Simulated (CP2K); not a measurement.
**CH2AlNO (SMILES [H][Al]([H])[N]=C=O): a first try and a second**

Wanted: the energy of CH2AlNO, IPEA1-xTB.

Program for the calculation: CP2K 2026.2.

3 further runs of the same task are left out: 3 set aside as unsound or not needed.

## (1) The molecule

CH2AlNO has 6 atoms, charge 0, and is taken as a singlet. SMILES: `[H][Al]([H])[N]=C=O`. Geometry: a GFN2-xTB relaxation, a rough one for these elements and not checked as a minimum.

Bond lengths: Al1–N4 1.787 Å, N4–C5 1.199 Å, C5–O6 1.153 Å, Al1–H2 1.534 Å, Al1–H3 1.534 Å. Angles: Al1–N4–C5 178.6°, N4–C5–O6 180.0°, H2–Al1–N4 119.7°, H3–Al1–N4 119.7°, H2–Al1–H3 120.7°.

## (2) Try one

The input, run.inp:

```
&GLOBAL
   PROJECT run
   RUN_TYPE ENERGY
   PRINT_LEVEL MEDIUM
&END GLOBAL

&FORCE_EVAL
   METHOD QUICKSTEP
   &DFT
      &QS
         METHOD XTB
         EPS_DEFAULT 1.0E-10
         &XTB
            GFN_TYPE TBLITE
            &TBLITE
               METHOD IPEA1
            &END TBLITE
            CHECK_ATOMIC_CHARGES F
         &END XTB
      &END QS
      &POISSON
         PERIODIC NONE
         POISSON_SOLVER ANALYTIC
      &END POISSON
      &SCF
         SCF_GUESS ATOMIC
         EPS_SCF 1.0E-07
         MAX_SCF 69
         ADDED_MOS 2
         &DIAGONALIZATION
            ALGORITHM STANDARD
         &END DIAGONALIZATION
         &MIXING
            METHOD DIRECT_P_MIXING
            ALPHA 0.4
         &END MIXING
      &END SCF
      &PRINT
         &MOMENTS
            PERIODIC F
            REFERENCE COM
            MAX_MOMENT 1
         &END MOMENTS
         &MO ON
            ENERGIES T
            OCCUPATION_NUMBERS T
            NDIGITS 6
            &EACH
               QS_SCF 0
            &END EACH
            ADD_LAST NUMERIC
         &END MO
         &HIRSHFELD OFF
         &END HIRSHFELD
      &END PRINT
   &END DFT
   &SUBSYS
      &CELL
         ABC 12.1 14.9 10
         PERIODIC NONE
      &END CELL
      &COORD
         UNIT bohr
         Al     1.1651862     2.0161866    -0.0058015
         H      0.3703485     4.5226437    -0.0597720
         H     -0.2910556     4.5226437    -0.0597720
         N     -0.5309186    -0.9045930    -0.0411393
         C     -1.6599732    -2.8688121    -0.0083904
         O     -2.7461878    -4.7574800     0.0237539
      &END COORD
      &TOPOLOGY
         &CENTER_COORDINATES
         &END CENTER_COORDINATES
      &END TOPOLOGY
   &END SUBSYS
&END FORCE_EVAL
```

Started as:

```
OMP_NUM_THREADS=1 cp2k.psmp run.inp > run.out
```

Standard output:

```text
CP2K| version string:                                       CP2K version 2026.2
[...]
 GLOBAL| Method name                                                        CP2K
[...]
 GLOBAL| Run type                                                         ENERGY
[...]
                             - Atoms:                                          6
[...]
                             - Spherical basis functions:                     28
[...]
 *** WARNING in particle_methods.F:720 :: The distance between the atoms 2 ***
 *** and 3 is only 0.350 angstrom and thus smaller than the threshold of   ***
 *** 0.500 angstrom                                                        ***
[...]
 Number of electrons:                                                         20
[...]
  *** SCF run converged in    25 steps ***
[...]
  Fermi energy:                                                -0.28057947105792
[...]
 TB_DIPOLE| Moment [Debye]          1.75449809       3.14859430       0.00793637
 TB_DIPOLE| Derivative [a.u.]       0.00000000       0.00000000       0.00000000
[...]
 ENERGY| Total FORCE_EVAL ( QS ) energy [hartree]            -12.577607922306896
[...]
```

Wall time 0.3 s (1 thread of Arm Neoverse V1, shared host).

## (3) Diagnosis

The program ended normally, but the settings are unsound, so its numbers aren't properties of the molecule.

What is wrong: two atoms lie on top of or far too near each other. As the program read them, the closest atoms are 0.35 Å apart, against 1.15 Å in the sound input.

## (4) The mended input

The input, job.inp:

```
&GLOBAL
 PROJECT job
 RUN_TYPE ENERGY
 PRINT_LEVEL LOW
&END

&FORCE_EVAL
 METHOD Quickstep
 &DFT
  &QS
   METHOD XTB
   EPS_DEFAULT 1.0E-10
   &XTB
    GFN_TYPE TBLITE
    &TBLITE
     METHOD IPEA1
    &END
    CHECK_ATOMIC_CHARGES F
   &END
  &END
  ! cluster boundary conditions
  &POISSON
   PERIODIC NONE
   POISSON_SOLVER ANALYTIC
  &END
  &SCF
   SCF_GUESS ATOMIC
   EPS_SCF 1.0E-07
   MAX_SCF 150
   ADDED_MOS 2
   EPS_DIIS 1
   &DIAGONALIZATION
    ALGORITHM STANDARD
   &END
   &MIXING
    METHOD DIRECT_P_MIXING
    ALPHA 0.4
   &END
  &END
  &PRINT
   &MOMENTS
    PERIODIC F
    REFERENCE COM
    MAX_MOMENT 1
   &END
   &MO ON
    ENERGIES T
    OCCUPATION_NUMBERS T
    NDIGITS 6
    &EACH
     QS_SCF 0
    &END
    ADD_LAST NUMERIC
   &END
   &HIRSHFELD OFF
   &END
  &END
 &END
 ! atoms, cell and kinds
 &SUBSYS
  ! vacuum box
  &CELL
   ABC 13.6 14.9 10.1
   PERIODIC NONE
  &END
  &COORD
   UNIT bohr
   Al     1.1651862     2.0161866    -0.0058015
   H      4.0629490     1.9920548     0.0913305
   H     -0.2910556     4.5226437    -0.0597720
   N     -0.5309186    -0.9045930    -0.0411393
   C     -1.6599732    -2.8688121    -0.0083904
   O     -2.7461878    -4.7574800     0.0237539
  &END
  &TOPOLOGY
   &CENTER_COORDINATES
   &END
  &END
 &END
&END
```

Started as:

```
OMP_NUM_THREADS=1 cp2k.psmp job.inp > job.out
```

Standard output:

```text
CP2K| version string:                                       CP2K version 2026.2
[...]
 GLOBAL| Method name                                                        CP2K
[...]
 GLOBAL| Run type                                                         ENERGY
[...]
                             - Atoms:                                          6
[...]
                             - Spherical basis functions:                     28
[...]
 Number of electrons:                                                         20
[...]
  *** SCF run converged in    28 steps ***
[...]
  Fermi energy:                                                -0.30142858872359
[...]
 TB_DIPOLE| Moment [Debye]          1.10127647       1.90384630      -0.00207232
 TB_DIPOLE| Derivative [a.u.]       0.00000000       0.00000000       0.00000000
[...]
 ENERGY| Total FORCE_EVAL ( QS ) energy [hartree]            -13.409900368773231
[...]
```

It took 0.3 s on 1 thread of Arm Neoverse V1, shared host.

## (5) Results

Level: IPEA1-xTB.

| quantity | value |
| --- | --- |
| total energy | -13.40990 Eh |
| dipole moment (from atomic charges alone) | 2.20 D |
| HOMO energy | -12.44 eV |
| LUMO energy | -7.31 eV |
| HOMO–LUMO gap | 5.14 eV |

**Reading.** The first attempt's energy was +22.648 eV off this one. The dipole comes from point charges on the atoms alone, without atomic dipoles, so it is partial.
